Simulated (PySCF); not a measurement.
# C8H12Ge: the cost of one run

Computed with PySCF 2.14.0 and routines of our own; the level stands in each step. Atoms count from 0.

## 1. The system as given

21 atoms, charge 0, multiplicity 1; geometry from: GFN2-xTB.

## 2. Vibronic structure: TDDFT PBE0/6-31G*

What the job is given:

```
{"job": {"kind": "vib", "xc": "PBE0", "basis": "6-31G*", "tda": false}, "charge": 0, "multiplicity": 1}
C      3.516236     0.124606     1.107611
C      2.261135    -0.129225     0.730214
C      1.612869    -1.440738     0.670383
C      0.357285    -1.267916     0.232546
C      0.124240     0.156661    -0.015615
C     -1.166492     0.706103    -0.498618
C     -1.588103     0.086069    -1.830049
Ge    -2.572322     0.413272     0.888392
C      1.254077     0.827682     0.288041
H      4.183037    -0.664694     1.412966
H      3.912941     1.126285     1.119283
H      2.097176    -2.359648     0.943102
H     -0.388446    -2.029100     0.078082
H     -1.051926     1.787345    -0.632409
H     -2.520459     0.531152    -2.176856
H     -0.821775     0.251745    -2.586685
H     -1.738768    -0.987016    -1.727758
H     -2.183100     1.004697     2.205968
H     -3.872732     1.034139     0.470387
H     -2.845388    -1.041007     1.113638
H      1.421595     1.886530     0.217268
```

Method: TDDFT PBE0/6-31G* vertical-gradient vibronic structure (displaced harmonic oscillators, Condon), gas phase.

Launch:

```console
$ OMP_NUM_THREADS=1 python excited_run.py task.json out
```

The driver reads the jobs from task.json and runs them one after another.

Q: Estimate the wall time and peak memory of this first job on 1 thread of Arm Neoverse V2, shared host.

About 70 s, with a peak of 1.1 GiB.
